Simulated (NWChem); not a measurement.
# A workflow on the pair GeH2O2···GeHF

Wanted: the energy (singlet Ge2H3O2F, PBE0-D3(BJ)/pcseg-1), then the energy (singlet GeH2O2, PBE0-D3(BJ)/pcseg-1), then the energy (singlet GeHF, PBE0-D3(BJ)/pcseg-1), then a single-point energy (singlet GeH2O2, PBE0-D3(BJ)/pcseg-1), then a single-point energy (singlet GeHF, PBE0-D3(BJ)/pcseg-1) of FGe2H3O2 and its partners. 

The results are computed with NWChem 7.3.0.

## 1. Starting point

Ge2H3O2F has 8 atoms, charge 0, and is taken as a singlet. The two molecules were placed rigidly side by side, at 0.85 times their contact distance; the pair isn't optimised.

Bond lengths: O1–Ge2 1.790 Å, Ge2–O3 1.790 Å, F6–Ge7 1.757 Å, O1–H4 0.961 Å, O3–H5 0.961 Å, Ge7–H8 1.609 Å. Angles: O1–Ge2–O3 102.4°, Ge2–O1–H4 118.8°, Ge2–O3–H5 118.8°, F6–Ge7–H8 94.2°. A long bond or contact: Ge2–Ge7 3.591 Å.

## 2. A single-point energy at PBE0-D3(BJ)/pcseg-1 (run 1)

calc.nw reads:

```
start calc
title "FGe2H3O2 energy"
memory total 2200 mb
geometry units angstroms noautosym nocenter noautoz
  O    -1.351000   -0.084780   -0.369140
  Ge   -0.326400   -0.881080    0.863560
  O     1.271900   -0.127580    0.578460
  H    -0.950900    0.565520   -0.953240
  H     1.356400    0.527920   -0.119640
  F    -0.331110   -5.476140    3.191830
  Ge    0.330620   -4.080460    2.355340
  H     1.839610   -4.355480    2.842950
end
basis spherical bse
  O library pcseg-1
  Ge library pcseg-1
  H library pcseg-1
  F library pcseg-1
end
dft
  xc pbe0
  disp vdw 4
  grid fine
  convergence energy 1e-08
  maxiter 100
  mulliken
  print low
end
task dft energy
```

Command:

```console
$ nwchem calc.nw > calc.out
```

The log of the run:

```text
[...]
 d= 0,ls=0.0,diis     1  -4404.6610871972 -4.96D+03  1.81D-02  1.49D+00     2.5
[...]
 d= 0,ls=0.0,diis    10  -4404.8310852569 -1.94D-09  4.76D-07  8.50D-09    16.7
         Total DFT energy =    -4404.831085256896
      One electron energy =    -7238.114297162562
           Coulomb energy =     2468.143695675876
    Exchange-Corr. energy =     -186.082824645763
 Nuclear repulsion energy =      551.227105203565
    Dispersion correction =       -0.004764328011
[...]
      Total Density - Mulliken Population Analysis
     ---------------------------------------------
    Atom       Charge   Shell Charges
 -----------   ------   -------------------------------------------------------
    1 O    8     8.59   2.00  0.90  0.89  2.92  1.88  0.01
    2 Ge  32    31.25   2.00  2.00  2.00  1.20  0.56  6.00  5.97  0.81  0.51 10.00  0.21
    3 O    8     8.60   2.00  0.90  0.89  2.92  1.88  0.01
    4 H    1     0.78   0.68  0.04  0.06
    5 H    1     0.78   0.68  0.04  0.06
    6 F    9     9.47   2.00  0.94  1.01  3.40  2.12  0.01
    7 Ge  32    31.47   2.00  2.00  2.00  1.22  0.63  6.00  5.97  0.85  0.65 10.00  0.15
    8 H    1     1.05   0.74  0.30  0.01
[...]
```

Wall time 17 s (1 thread of AMD EPYC 9R45 (Zen 5), shared host); peak memory 0.13 GiB.

## 3. GeH2O2: the energy at PBE0-D3(BJ)/pcseg-1 (run 2)

nw.nw reads:

```
start nw
memory 2200 mb

geometry units bohr noautosym nocenter noautoz
  O     -2.55301999    -0.16021098    -0.69757350
  Ge    -0.61680661    -1.66499989     1.63189189
  O      2.40354266    -0.24109126     1.09313097
  H     -1.79694057     1.06867792    -1.80136253
  H      2.56322452     0.99762422    -0.22608683
end

basis "ao basis" spherical bse
  * library pcseg-1
end

dft
  xc pbe0
  disp vdw 4
  grid fine
  convergence energy 1e-08
  maxiter 100
  mulliken
  print low
end

task dft energy
```

Command:

```console
$ nwchem nw.nw > nw.out
```

The log of the run:

```text
[...]
 d= 0,ls=0.0,diis     1  -2227.9026683998 -2.42D+03  2.18D-02  9.53D-01     1.0
[...]
 d= 0,ls=0.0,diis     8  -2228.0065988928  6.85D-09  2.46D-06  1.08D-07     5.4
         Total DFT energy =    -2228.006598892811
      One electron energy =    -3481.351820336864
           Coulomb energy =     1160.259358367299
    Exchange-Corr. energy =      -96.574001063021
 Nuclear repulsion energy =      189.662083839374
    Dispersion correction =       -0.002219699600
[...]
      Total Density - Mulliken Population Analysis
     ---------------------------------------------
    Atom       Charge   Shell Charges
 -----------   ------   -------------------------------------------------------
    1 O    8     8.59   2.00  0.90  0.89  2.92  1.88  0.01
    2 Ge  32    31.25   2.00  2.00  2.00  1.20  0.57  6.00  5.97  0.81  0.50 10.00  0.20
    3 O    8     8.59   2.00  0.90  0.89  2.92  1.88  0.01
    4 H    1     0.78   0.68  0.04  0.06
    5 H    1     0.78   0.68  0.04  0.06
[...]
```

Run time: 6 s. Hardware: 1 thread of AMD EPYC 9R45 (Zen 5), shared host; peak memory 0.12 GiB.

## 4. GeHF: the energy at PBE0-D3(BJ)/pcseg-1 (run 3)

fgeh.nw reads:

```
start fgeh
memory stack 880 mb heap 220 mb global 1100 mb

geometry units angstroms noautosym nocenter noautoz
F     -0.331110    -5.476140     3.191830
Ge     0.330620    -4.080460     2.355340
H      1.839610    -4.355480     2.842950
end

basis spherical bse
* library pcseg-1
end

dft
xc pbe0
mult 1
disp vdw 4
grid fine
convergence energy 1e-08
iterations 100
mulliken
print low
end

task dft energy
```

Command:

```console
$ nwchem fgeh.nw > fgeh.out
```

The log of the run:

```text
[...]
 d= 0,ls=0.0,diis     1  -2176.7631429145 -2.28D+03  2.84D-02  5.13D-01     0.7
[...]
 d= 0,ls=0.0,diis     8  -2176.8257340672 -5.04D-10  1.24D-06  6.64D-09     3.5
         Total DFT energy =    -2176.825734067171
      One electron energy =    -3232.091952140691
           Coulomb energy =     1045.549278329194
    Exchange-Corr. energy =      -89.495263172959
 Nuclear repulsion energy =       99.213033895822
    Dispersion correction =       -0.000830978538
[...]
      Total Density - Mulliken Population Analysis
     ---------------------------------------------
    Atom       Charge   Shell Charges
 -----------   ------   -------------------------------------------------------
    1 F    9     9.48   2.00  0.94  1.02  3.40  2.12  0.01
    2 Ge  32    31.47   2.00  2.00  2.00  1.22  0.64  6.00  5.97  0.85  0.65 10.00  0.14
    3 H    1     1.05   0.74  0.30  0.01
[...]
```

It took 4.2 s on 1 thread of AMD EPYC 9R45 (Zen 5), shared host; peak memory 0.12 GiB.

## 5. GeH2O2 among ghost functions: the energy at PBE0-D3(BJ)/pcseg-1 (with ghost functions) (run 4)

geom.nw reads:

```
start geom
title "GeH2O2 PBE0"
memory stack 880 mb heap 220 mb global 1100 mb

geometry units angstrom noautosym nocenter noautoz
  O    -1.351000   -0.084780   -0.369140
  Ge   -0.326400   -0.881080    0.863560
  O     1.271900   -0.127580    0.578460
  H    -0.950900    0.565520   -0.953240
  H     1.356400    0.527920   -0.119640
  bqF     -0.331110    -5.476140     3.191830
  bqGe     0.330620    -4.080460     2.355340
  bqH      1.839610    -4.355480     2.842950
end

basis "ao basis" spherical bse
  O library pcseg-1
  Ge library pcseg-1
  H library pcseg-1
  bqF library F pcseg-1
  bqGe library Ge pcseg-1
  bqH library H pcseg-1
end

dft
  xc pbe0
  disp vdw 4
  grid fine
  convergence energy 1e-08
  iterations 100
  mulliken
  noprint "final vectors analysis"
end

task dft
```

Command:

```console
$ nwchem geom.nw > geom.out
```

The log of the run:

```text
[...]
          Wavefunction type:  closed shell.
          No. of atoms     :     8
          No. of electrons :    50
[...]
          Charge           :     0
          Spin multiplicity:     1
[...]
          AO basis - number of functions:   111
[...]
              XC Information
              --------------
                         PBE0 Method XC Functional
                     Hartree-Fock (Exact) Exchange  0.250
          PerdewBurkeErnzerhof Exchange Functional  0.750
            Perdew 1991 LDA Correlation Functional  1.000 local
           PerdewBurkeErnz. Correlation Functional  1.000 non-local
[...]
 d= 0,ls=0.0,diis     1  -2227.9028940739 -2.42D+03  1.28D-02  9.55D-01     2.1
[...]
 d= 0,ls=0.0,diis    10  -2228.0068764632 -1.96D-11  6.83D-08  1.84D-10    15.4
         Total DFT energy =    -2228.006876463184
      One electron energy =    -3481.360118684342
           Coulomb energy =     1160.267596422453
    Exchange-Corr. energy =      -96.574231857369
 Nuclear repulsion energy =      189.662097355711
    Dispersion correction =       -0.002219699637
[...]
      Total Density - Mulliken Population Analysis
     ---------------------------------------------
    Atom       Charge   Shell Charges
 -----------   ------   -------------------------------------------------------
    1 O    8     8.59   2.00  0.90  0.89  2.92  1.88  0.01
    2 Ge  32    31.25   2.00  2.00  2.00  1.20  0.57  6.00  5.97  0.81  0.51 10.00  0.20
    3 O    8     8.59   2.00  0.90  0.89  2.92  1.88  0.01
    4 H    1     0.78   0.68  0.04  0.06
    5 H    1     0.78   0.68  0.04  0.06
    6 X    0    -0.00   0.00  0.00 -0.00 -0.00  0.00 -0.00
    7 X    0    -0.01  -0.00 -0.00  0.00  0.00 -0.00 -0.00  0.00 -0.00 -0.00 -0.00 -0.00
    8 X    0     0.00  -0.00  0.00  0.00
[...]
```

Wall time 16 s (1 thread of AMD EPYC 9R45 (Zen 5), shared host); peak memory 0.13 GiB.

## 6. GeHF among ghost functions: a single-point energy at PBE0-D3(BJ)/pcseg-1 (with ghost functions) (run 5)

fgeh.nw reads:

```
start fgeh
memory stack 880 mb heap 220 mb global 1100 mb

geometry units angstrom noautosym nocenter noautoz
   F       -0.331110      -5.476140       3.191830
   Ge       0.330620      -4.080460       2.355340
   H        1.839610      -4.355480       2.842950
   bqO     -1.351000    -0.084780    -0.369140
   bqGe    -0.326400    -0.881080     0.863560
   bqO      1.271900    -0.127580     0.578460
   bqH     -0.950900     0.565520    -0.953240
   bqH      1.356400     0.527920    -0.119640
end

basis spherical bse
   F library pcseg-1
   Ge library pcseg-1
   H library pcseg-1
   bqO library O pcseg-1
   bqGe library Ge pcseg-1
   bqH library H pcseg-1
end

dft
   xc pbe0
   disp vdw 4
   grid fine
   convergence energy 1e-08
   maxiter 100
   mulliken
   noprint "final vectors analysis"
end

task dft energy
```

Command:

```console
$ nwchem fgeh.nw > fgeh.out
```

The log of the run:

```text
[...]
          Wavefunction type:  closed shell.
          No. of atoms     :     8
          No. of electrons :    42
[...]
          Charge           :     0
          Spin multiplicity:     1
[...]
          AO basis - number of functions:   111
[...]
              XC Information
              --------------
                         PBE0 Method XC Functional
                     Hartree-Fock (Exact) Exchange  0.250
          PerdewBurkeErnzerhof Exchange Functional  0.750
            Perdew 1991 LDA Correlation Functional  1.000 local
           PerdewBurkeErnz. Correlation Functional  1.000 non-local
[...]
 d= 0,ls=0.0,diis     1  -2176.7633623353 -2.28D+03  1.17D-02  5.14D-01     2.0
[...]
 d= 0,ls=0.0,diis     8  -2176.8259944383 -5.39D-10  5.20D-07  6.61D-09    11.7
         Total DFT energy =    -2176.825994438332
      One electron energy =    -3232.090879816045
           Coulomb energy =     1045.547892152769
    Exchange-Corr. energy =      -89.495209692341
 Nuclear repulsion energy =       99.213033895822
    Dispersion correction =       -0.000830978538
[...]
      Total Density - Mulliken Population Analysis
     ---------------------------------------------
    Atom       Charge   Shell Charges
 -----------   ------   -------------------------------------------------------
    1 F    9     9.47   2.00  0.94  1.02  3.40  2.11  0.01
    2 Ge  32    31.48   2.00  2.00  2.00  1.22  0.65  6.00  5.97  0.85  0.65 10.00  0.14
    3 H    1     1.05   0.74  0.30  0.01
    4 X    0    -0.00   0.00  0.00 -0.00  0.00 -0.00 -0.00
    5 X    0    -0.00  -0.00 -0.00  0.00 -0.00  0.00 -0.00  0.00 -0.00 -0.00 -0.00 -0.00
    6 X    0     0.00  -0.00 -0.00  0.00 -0.00  0.00 -0.00
    7 X    0    -0.00  -0.00 -0.00 -0.00
    8 X    0     0.00  -0.00  0.00 -0.00
[...]
```

It took 12 s on 1 thread of AMD EPYC 9R45 (Zen 5), shared host; peak memory 0.13 GiB.

## 7. Outcome

```
                                                                                                                  quantity           value
                                                                                  run 1, PBE0-D3(BJ)/pcseg-1: total energy  -4404.83109 Eh
                                                                             run 1, PBE0-D3(BJ)/pcseg-1: dispersion energy   -12.51 kJ/mol
                                                                                                      GeH2O2: total energy  -2228.00660 Eh
                                                                                                 GeH2O2: dispersion energy    -5.83 kJ/mol
                                                                                                        GeHF: total energy  -2176.82573 Eh
                                                                                                   GeHF: dispersion energy    -2.18 kJ/mol
                                                                                GeH2O2 among ghost functions: total energy  -2228.00688 Eh
                                                                               GeH2O2 among ghost functions: dipole moment          1.72 D
                                                                           GeH2O2 among ghost functions: dispersion energy    -5.83 kJ/mol
                                                                                  GeHF among ghost functions: total energy  -2176.82599 Eh
                                                                                 GeHF among ghost functions: dipole moment          1.96 D
                                                                             GeHF among ghost functions: dispersion energy    -2.18 kJ/mol
              interaction energy of the rigid parts GeH2O2 and GeHF (parts in their own basis; closest atoms 3.59 Å apart)        0.034 eV
interaction energy of the rigid parts GeH2O2 and GeHF (parts in the whole basis, counterpoise; closest atoms 3.59 Å apart)        0.049 eV
```

In words: The interaction energy of the rigid parts GeH2O2 and GeHF (parts in their own basis; closest atoms 3.59 Å apart) is 0.03 eV (3.3 kJ/mol): the parts repel at this shape. Without counterpoise this holds the superposition error of the basis. The interaction energy of the rigid parts GeH2O2 and GeHF (parts in the whole basis, counterpoise; closest atoms 3.59 Å apart) is 0.05 eV (1.1 kcal/mol): the parts repel at this shape. The basis-set superposition error is 1.4 kJ/mol.
